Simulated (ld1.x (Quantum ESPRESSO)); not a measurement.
# Pseudopotential generation for Cu: TM, PBE

Do these settings give a usable potential? It is generated, then checked for transferability, scattering, ghosts and hardness.

Method: ld1.x (Quantum ESPRESSO) 7.5, PBE, scalar-relativistic.

## 1. Settings

The settings as typed:

- element: copper (Cu, Z = 29)
- type: norm-conserving Troullier–Martins (Kleinman–Bylander form)
- frozen core: [Ar]
- valence charge: 11
- reference configuration: 3d9 4s2 4p0
- partial waves: 4s (bound): rc 2.35 bohr; 4p (bound, empty): rc 2.95 bohr; 3d (bound): rc 1.25 bohr
- local potential: the d channel
- core correction: not asked for

An earlier all-electron run gives the scale for the radii.

All-electron outer shells of the reference configuration (PBE, scalar-relativistic, ld1.x):

```json
{"shell": "3s", "level (eV)": "-120.00", "outermost node (bohr)": "0.29", "outermost maximum (bohr)": "0.61"}
{"shell": "3p", "level (eV)": "-77.31", "outermost node (bohr)": "0.26", "outermost maximum (bohr)": "0.62"}
{"shell": "3d", "level (eV)": "-9.52", "outermost node (bohr)": "–", "outermost maximum (bohr)": "0.60"}
{"shell": "4s", "level (eV)": "-5.81", "outermost node (bohr)": "0.88", "outermost maximum (bohr)": "2.16"}
{"shell": "4p", "level (eV)": "-1.17", "outermost node (bohr)": "0.96", "outermost maximum (bohr)": "3.14"}
```

## 2. The generation run

Contents of Cu.in:

```
 &input
   title='Cu', zed=29., rel=1, dft='PBE', iswitch=3,
   config='[Ar] 3d9 4s2 4p0',
   nld=3, rlderiv=3.20, eminld=-3.0, emaxld=5.0, deld=0.02
 /
 &inputp
   pseudotype=2, tm=.true., lloc=2,
   nlcc=.false.,
   file_pseudopw='Cu.UPF', file_wfcaegen='ae.wfc', file_wfcncgen='nc.wfc', file_beta='beta', file_chi='chi'
 /
3
4S  1  0   2.00   0.00  2.35  2.35  0.0
4P  2  1   0.00   0.00  2.95  2.95  0.0
3D  3  2   9.00   0.00  1.25  1.25  0.0
 &test
   configts(1)='3d9 4s2 4p0'
 /
```

Started as:

```
$ ld1.x < Cu.in > Cu.out
```

What the program wrote to Cu.out (without the banner and most projector matrices):

```text
     Program LD1 v.7.5
     --------------------------- All-electron run ----------------------------

     Cu
     scalar relativistic calculation

     atomic number is 29.00
     dft =PBE   lsd =0 sic =0 latt =0  beta=0.20 tr2=1.0E-14
     Exchange-correlation= PBE
                           (   1   4   3   4   0   0   0)
     mesh =1199 r(mesh) = 100.25372 a.u. xmin = -7.00 dx = 0.01250
     1 Ry =  13.60569312 eV, c = 137.03599908

     n l     nl                  e(Ry)          e(Ha)          e(eV)
     1 0     1S 1( 2.00)      -650.9315      -325.4658     -8856.3746
     2 0     2S 1( 2.00)       -78.5156       -39.2578     -1068.2594
     2 1     2P 1( 6.00)       -67.8175       -33.9088      -922.7042
     3 0     3S 1( 2.00)        -8.8196        -4.4098      -119.9971
     3 1     3P 1( 6.00)        -5.6820        -2.8410       -77.3069
     3 2     3D 1( 9.00)        -0.6996        -0.3498        -9.5183
     4 0     4S 1( 2.00)        -0.4272        -0.2136        -5.8119
     4 1     4P 1( 0.00)        -0.0861        -0.0430        -1.1713

     final scf error:  9.0E-15 reached in  29 iterations

     Etot =   -3309.556741 Ry,   -1654.778371 Ha,  -45028.813395 eV

     Ekin =    3358.840849 Ry,    1679.420424 Ha,   45699.357834 eV
     Encl =   -7958.952201 Ry,   -3979.476100 Ha, -108287.061223 eV
     Eh   =    1425.144548 Ry,     712.572274 Ha,   19390.079376 eV
     Exc  =    -134.589937 Ry,     -67.294969 Ha,   -1831.189383 eV

     normalization and overlap integrals

     s(1S/1S) =  1.000000  <r> =   0.0521  <r2> =    0.0037  r(max) =   0.0341
     s(2S/2S) =  1.000000  <r> =   0.2352  <r2> =    0.0653  r(max) =   0.1960
     s(2P/2P) =  1.000000  <r> =   0.2064  <r2> =    0.0523  r(max) =   0.1585
     s(3S/3S) =  1.000000  <r> =   0.7092  <r2> =    0.5813  r(max) =   0.6112
     s(3P/3P) =  1.000000  <r> =   0.7444  <r2> =    0.6548  r(max) =   0.6189
     s(3D/3D) =  1.000000  <r> =   0.9582  <r2> =    1.2493  r(max) =   0.5961
     s(4S/4S) =  1.000000  <r> =   2.7280  <r2> =    8.7392  r(max) =   2.1602
     s(4P/4P) =  1.000000  <r> =   4.3592  <r2> =   23.3400  r(max) =   3.1431

     ------------------------ End of All-electron run ------------------------

     --------------------- Generating NC pseudopotential ---------------------

      Generating local pot.: lloc=2, matching radius rcloc =   1.2500

      Wfc   4S  rcut= 2.358  Using Troullier-Martins method

      Wfc   4P  rcut= 2.953  Using Troullier-Martins method

     ------------------- End of pseudopotential generation -------------------

     [... the all-electron block is printed once more ...]


     Computing logarithmic derivative in   3.20263
     Computing logarithmic derivative in   3.20263
     Computing the partial wave expansion
     R is outside the sphere for l=    0 j= 0.00
     R is outside the sphere for l=    1 j= 0.00
       no projector for channel:   2

     ---------------------- Testing the pseudopotential ----------------------

     Cu
     scalar relativistic calculation

     atomic number is 29.00   valence charge is 11.00
     dft =PBE   lsd =0 sic =0 latt =0  beta=0.20 tr2=1.0E-14
     mesh =1199 r(mesh) = 100.25372 xmin = -7.00 dx = 0.01250

     n l     nl             e AE (Ry)        e PS (Ry)    De AE-PS (Ry)
     3 2     3D   1( 9.00)       -0.69958       -0.69959        0.00001
     1 0     4S   1( 2.00)       -0.42717       -0.42717        0.00000
     2 1     4P   1( 0.00)       -0.08609       -0.08609        0.00000

     eps = 4.0E-15  iter = 27

     Etot =   -3309.556741 Ry,   -1654.778371 Ha,  -45028.813395 eV
     Etotps =   -96.615189 Ry,     -48.307595 Ha,   -1314.516616 eV

     Ekin =     142.569116 Ry,      71.284558 Ha,    1939.751639 eV
     Encl =    -319.133705 Ry,    -159.566852 Ha,   -4342.035249 eV
     Ehrt =      93.950650 Ry,      46.975325 Ha,    1278.263717 eV
     Ecxc =     -15.172335 Ry,      -7.586167 Ha,    -206.430133 eV
     Epseu=       1.171084 Ry,       0.585542 Ha,      15.933410 eV

     ---------------------- End of pseudopotential test ----------------------
```

It took 1.7 s on 1 thread, shared host. This counts the later configuration tests of the new file too.

All-electron and pseudo partial waves u(r) = r·R(r), from the program's wave files:

| r (bohr) | 4s AE | 4s PS |
| --- | --- | --- |
| 0.148 | 0.1652 | 0.0285 |
| 0.295 | -0.0289 | 0.0585 |
| 0.443 | -0.2442 | 0.0918 |
| 0.590 | -0.2631 | 0.1298 |
| 0.738 | -0.1525 | 0.1746 |
| 0.885 | 0.0050 | 0.2270 |
| 1.033 | 0.1647 | 0.2879 |
| 1.180 | 0.3039 | 0.3555 |
| 1.328 | 0.4178 | 0.4272 |
| 1.475 | 0.5047 | 0.4964 |
| 1.623 | 0.5684 | 0.5577 |
| 1.770 | 0.6114 | 0.6046 |
| 1.918 | 0.6377 | 0.6351 |
| 2.065 | 0.6502 | 0.6497 |
| 2.213 | 0.6517 | 0.6517 |
| 2.360 | 0.6446 | 0.6446 |
| 2.508 | 0.6305 | 0.6305 |
| 2.655 | 0.6115 | 0.6115 |
| 2.802 | 0.5887 | 0.5887 |
| 2.950 | 0.5630 | 0.5630 |
| 3.098 | 0.5356 | 0.5356 |
| 3.245 | 0.5074 | 0.5074 |
| 3.393 | 0.4786 | 0.4786 |
| 3.540 | 0.4502 | 0.4502 |
| 3.688 | 0.4220 | 0.4220 |
| 3.835 | 0.3947 | 0.3947 |

## 3. Configuration tests

Contents of Cu.test.in:

```
 &input
   title='Cu', zed=29., rel=1, dft='PBE', iswitch=2,
   config='[Ar] 3d9 4s2 4p0'
 /
 &test
   file_pseudo='Cu.UPF', nconf=8,
   configts(1)='3d9 4s2 4p0',
   configts(2)='3d10 4s1 4p0',
   configts(3)='3d10 4s0 4p0',
   configts(4)='3d9 4s0 4p0',
   configts(5)='3d10 4s0 4p1',
   configts(6)='3d8 4s0 4p0',
   configts(7)='3d7 4s0 4p0',
   configts(8)='3d9 4s1 4p1'
 /
```

Started as:

```
$ ld1.x < Cu.test.in > Cu.test.out
```

Cu.test.out, the pseudopotential blocks, each with the warnings that came before it:

```text
     ---------------------- Testing the pseudopotential ----------------------

     Cu
     scalar relativistic calculation

     atomic number is 29.00   valence charge is 11.00
     dft =PBE   lsd =0 sic =0 latt =0  beta=0.20 tr2=1.0E-14
     mesh =1199 r(mesh) = 100.25372 xmin = -7.00 dx = 0.01250

     n l     nl             e AE (Ry)        e PS (Ry)    De AE-PS (Ry)
     3 2     3D   1( 9.00)       -0.69958       -0.69959        0.00001
     1 0     4S   1( 2.00)       -0.42717       -0.42717        0.00000
     2 1     4P   1( 0.00)       -0.08609       -0.08609        0.00000

     eps = 2.1E-15  iter = 29

     Etot =   -3309.556741 Ry,   -1654.778371 Ha,  -45028.813395 eV
     Etotps =   -96.615189 Ry,     -48.307595 Ha,   -1314.516614 eV

     Ekin =     142.569116 Ry,      71.284558 Ha,    1939.751641 eV
     Encl =    -319.133705 Ry,    -159.566852 Ha,   -4342.035249 eV
     Ehrt =      93.950650 Ry,      46.975325 Ha,    1278.263716 eV
     Ecxc =     -15.172335 Ry,      -7.586167 Ha,    -206.430133 eV
     Epseu=       1.171084 Ry,       0.585542 Ha,      15.933410 eV

     ---------------------- End of pseudopotential test ----------------------

     ---------------------- Testing the pseudopotential ----------------------

     Cu
     [...]
     n l     nl             e AE (Ry)        e PS (Ry)    De AE-PS (Ry)
     3 2     3D   1(10.00)       -0.37027       -0.36383       -0.00644  !
     1 0     4S   1( 1.00)       -0.33878       -0.34244        0.00366
     2 1     4P   1( 0.00)       -0.05121       -0.05270        0.00149

     eps = 9.1E-15  iter = 38

     Etot =   -3309.701531 Ry,   -1654.850765 Ha,  -45030.783357 eV
     Etotps =   -96.753882 Ry,     -48.376941 Ha,   -1316.403631 eV
     dEtot_ae =      -0.144790 Ry
     dEtot_ps =      -0.138693 Ry,   Delta E=      -0.006096 Ry

     [...]
     ---------------------- End of pseudopotential test ----------------------

     ---------------------- Testing the pseudopotential ----------------------

     Cu
     [...]
     n l     nl             e AE (Ry)        e PS (Ry)    De AE-PS (Ry)
     3 2     3D   1(10.00)       -1.00387       -0.99160       -0.01228  !
     1 0     4S   1( 0.00)       -0.87409       -0.87725        0.00316
     2 1     4P   1( 0.00)       -0.48142       -0.48491        0.00349

     eps = 3.1E-15  iter = 26

     Etot =   -3309.102669 Ry,   -1654.551334 Ha,  -45022.635421 eV
     Etotps =   -96.151216 Ry,     -48.075608 Ha,   -1308.203934 eV
     dEtot_ae =       0.454073 Ry
     dEtot_ps =       0.463973 Ry,   Delta E=      -0.009901 Ry

     [...]
     ---------------------- End of pseudopotential test ----------------------

     ---------------------- Testing the pseudopotential ----------------------

     Cu
     [...]
     n l     nl             e AE (Ry)        e PS (Ry)    De AE-PS (Ry)
     3 2     3D   1( 9.00)       -2.17762       -2.16721       -0.01042  !
     1 0     4S   1( 0.00)       -1.64243       -1.63728       -0.00515  !
     2 1     4P   1( 0.00)       -1.12816       -1.12556       -0.00260

     eps = 7.0E-15  iter = 13

     Etot =   -3307.534761 Ry,   -1653.767381 Ha,  -45001.302955 eV
     Etotps =   -94.596273 Ry,     -47.298137 Ha,   -1287.047866 eV
     dEtot_ae =       2.021980 Ry
     dEtot_ps =       2.018916 Ry,   Delta E=       0.003064 Ry

     [...]
     ---------------------- End of pseudopotential test ----------------------

     ---------------------- Testing the pseudopotential ----------------------

     Cu
     [...]
     n l     nl             e AE (Ry)        e PS (Ry)    De AE-PS (Ry)
     3 2     3D   1(10.00)       -0.52571       -0.51458       -0.01112  !
     1 0     4S   1( 0.00)       -0.44612       -0.44802        0.00190
     2 1     4P   1( 1.00)       -0.12603       -0.12694        0.00090

     eps = 8.2E-15  iter = 37

     Etot =   -3309.397502 Ry,   -1654.698751 Ha,  -45026.646835 eV
     Etotps =   -96.448188 Ry,     -48.224094 Ha,   -1312.244453 eV
     dEtot_ae =       0.159239 Ry
     dEtot_ps =       0.167001 Ry,   Delta E=      -0.007762 Ry

     [...]
     ---------------------- End of pseudopotential test ----------------------

     Warning: n=1, l=0 expected 0 nodes, found 1
     Warning: n=2, l=1 expected 0 nodes, found 1
     ---------------------- Testing the pseudopotential ----------------------

     Cu
     [...]
     n l     nl             e AE (Ry)        e PS (Ry)    De AE-PS (Ry)
     3 2     3D   1( 8.00)       -3.59499       -3.61036        0.01537  !
     1 0     4S   1( 0.00)       -2.53770       -2.56945        0.03175  !
     2 1     4P   1( 0.00)       -1.91536       -1.91536        0.00000

     eps = 2.5E-16  iter = 12

     Etot =   -3304.666857 Ry,   -1652.333428 Ha,  -44962.283127 eV
     Etotps =   -91.727793 Ry,     -45.863897 Ha,   -1248.020204 eV
     dEtot_ae =       4.889885 Ry
     dEtot_ps =       4.887396 Ry,   Delta E=       0.002489 Ry

     [...]
     ---------------------- End of pseudopotential test ----------------------

     ---------------------- Testing the pseudopotential ----------------------

     Cu
     [...]
     n l     nl             e AE (Ry)        e PS (Ry)    De AE-PS (Ry)
     3 2     3D   1( 7.00)       -5.21378       -5.27690        0.06312  !
     1 0     4S   1( 0.00)       -3.53893       -3.53893        0.00000
     2 1     4P   1( 0.00)       -2.81949       -2.81949        0.00000

     eps = 2.0E-16  iter = 12

     Etot =   -3300.278327 Ry,   -1650.139164 Ha,  -44902.574139 eV
     Etotps =   -87.301111 Ry,     -43.650555 Ha,   -1187.792121 eV
     dEtot_ae =       9.278414 Ry
     dEtot_ps =       9.314078 Ry,   Delta E=      -0.035664 Ry

     [...]
     ---------------------- End of pseudopotential test ----------------------

     ---------------------- Testing the pseudopotential ----------------------

     Cu
     [...]
     n l     nl             e AE (Ry)        e PS (Ry)    De AE-PS (Ry)
     3 2     3D   1( 9.00)       -0.85163       -0.85040       -0.00122
     1 0     4S   1( 1.00)       -0.52491       -0.52437       -0.00054
     2 1     4P   1( 1.00)       -0.15499       -0.15493       -0.00006

     eps = 2.8E-15  iter = 39

     Etot =   -3309.200967 Ry,   -1654.600483 Ha,  -45023.972836 eV
     Etotps =   -96.259599 Ry,     -48.129799 Ha,   -1309.678557 eV
     dEtot_ae =       0.355775 Ry
     dEtot_ps =       0.355591 Ry,   Delta E=       0.000184 Ry

     [...]
     ---------------------- End of pseudopotential test ----------------------
```

The tests as a table, with energies relative to 3d9 4s2 4p0. A star marks tests that logged a warning.

```tsv
valence configuration	charge	ΔE all-electron (eV)	error AE − PS (meV)
3d10 4s1 4p0	0	-1.970	-83
3d10 4s0 4p0	+1	6.178	-135
3d9 4s0 4p0	+2	27.510	+42
3d10 4s0 4p1	0	2.167	-106
3d8 4s0 4p0 *	+3	66.530	+34
3d7 4s0 4p0	+4	126.239	-485
3d9 4s1 4p1	0	4.841	+2.5
```

## 4. Scattering by logarithmic derivatives

Taken from the files of the generation run. The phase is arctan(r·u′/u) with u = r·R, unwrapped, with energies in Ry. A pole is an energy at which the radial function vanishes at the test radius. The pseudo phase is shifted by a multiple of π to meet the all-electron one at the reference energy. Levels narrower than the energy grid can be missing from the poles. The last column is the largest difference on the grid between −1 and +1 Ry.

| channel | radius (bohr) | reference (Ry) | poles AE | poles PS | window around the reference with phases within 0.05 rad (Ry) | largest difference near zero (rad) |
| --- | --- | --- | --- | --- | --- | --- |
| s | 3.20 | -0.43 | 0.19, 4.87 | 0.18, 3.30 | below 1.3 | 0.013 |
| p | 3.20 | -0.09 | 0.98 | 0.97 | below 2.2 | 0.004 |
| d | 3.20 | -0.70 | -0.68, 2.44 | -0.68, 2.51 | below 3.8 | 0.040 |

Phases (rad) along the scan:

| E (Ry) | d AE | d PS | p AE | p PS |
| --- | --- | --- | --- | --- |
| -3.00 | 1.396 | 1.396 | 1.381 | 1.381 |
| -2.52 | 1.381 | 1.381 | 1.361 | 1.361 |
| -2.04 | 1.361 | 1.361 | 1.333 | 1.333 |
| -1.56 | 1.333 | 1.333 | 1.291 | 1.291 |
| -1.08 | 1.281 | 1.282 | 1.215 | 1.215 |
| -0.60 | -1.773 | -1.772 | 1.030 | 1.029 |
| -0.12 | -1.950 | -1.949 | 0.111 | 0.111 |
| 0.36 | -2.186 | -2.180 | -1.258 | -1.259 |
| 0.84 | -3.093 | -3.052 | -1.529 | -1.533 |
| 1.32 | -4.260 | -4.236 | -1.647 | -1.655 |
| 1.80 | -4.560 | -4.548 | -1.748 | -1.767 |
| 2.28 | -4.683 | -4.672 | -1.898 | -1.965 |
| 2.76 | -4.763 | -4.750 | -2.329 | -2.788 |
| 3.24 | -4.840 | -4.820 | -3.804 | -4.212 |
| 3.72 | -4.952 | -4.909 | -4.384 | -4.508 |
| 4.20 | -5.234 | -5.085 | -4.544 | -4.614 |
| 4.68 | -6.627 | -5.791 | -4.620 | -4.675 |

## 5. Cutoff and ghost test in a Bessel basis

A separate test, outside the generator: the pseudo-atom's Hamiltonian at the reference potential is diagonalised in spherical Bessel functions j_l(qr) that vanish at 20 bohr, with q² up to the cutoff.

All-electron valence levels (Ry): 4s -0.4272, 4p -0.0861, 3d -0.6996. The lowest levels of each channel (Ry) by cutoff; the last column sums, over occupied levels, occupation times the distance from the level at 400 Ry. A positive value at high cutoff is not a bound level.

| cutoff (Ry) | s #1 | s #2 | p #1 | p #2 | d #1 | f #1 | Σ f·Δε (mRy) |
| --- | --- | --- | --- | --- | --- | --- | --- |
| 8 | -0.4663 | -0.4182 | -0.0859 | 0.0501 | 0.0639 | 0.1138 | 6889.8 |
| 18 | -9.5399 | -0.4259 | -0.0861 | 0.0500 | 0.0637 | 0.1138 | 6872.5 |
| 35 | -16.6397 | -0.4271 | -3.4428 | -0.0861 | 0.0634 | 0.1138 | 6866.7 |
| 55 | -19.7630 | -0.4272 | -6.5403 | -0.0861 | 0.0580 | 0.1138 | 6818.3 |
| 90 | -20.9755 | -0.4272 | -8.4353 | -0.0861 | -0.5172 | 0.1138 | 1641.6 |
| 140 | -21.0464 | -0.4272 | -8.7251 | -0.0861 | -0.6961 | 0.1138 | 31.3 |
| 160 | -21.0476 | -0.4272 | -8.7268 | -0.0861 | -0.6990 | 0.1138 | 5.6 |
| 230 | -21.0508 | -0.4272 | -8.7285 | -0.0861 | -0.6994 | 0.1138 | 2.2 |
| 300 | -21.0512 | -0.4272 | -8.7289 | -0.0861 | -0.6996 | 0.1138 | 0.4 |
| 400 | -21.0512 | -0.4272 | -8.7289 | -0.0861 | -0.6996 | 0.1138 | 0.0 |

The sum stays within 10 mRy from 160 Ry and within 1 mRy from 300 Ry. The sum leaves out empty levels, which can need more. Ghost test: ghost states, bound below the all-electron valence or empty levels of the same l: s at -286.4 eV, p at -118.8 eV.

## 6. Results

| quantity | value |
| --- | --- |
| cutoffs for 10 and 1 mRy, occupied levels | 160 Ry and 300 Ry |
| bound ghosts | s at -286.42 eV, p at -118.76 eV |
| largest test error (AE − PS) | -485 meV, for 3d7 4s0 4p0 |
| largest phase difference near zero energy, channels read | 0.040 rad |

In words: It has a bound ghost (s, p), a state that the atom doesn't have, and that rules the file out. The worst unpolarised test, 3d7 4s0 4p0, is off by 485 meV on 126.2 eV; by total energies transferability rates as poor. That test lies far up in energy; among those under 40 eV, nearer to bonding, the largest error is 135 meV. The potential is very hard: the looser tolerance needs 160 Ry. The slowest occupied level is 3d: taken alone it needs 160 Ry to come within 1 mRy, against 21 Ry for 4s. Near zero energy the largest phase difference among the channels read is 0.04 rad, in the d channel.
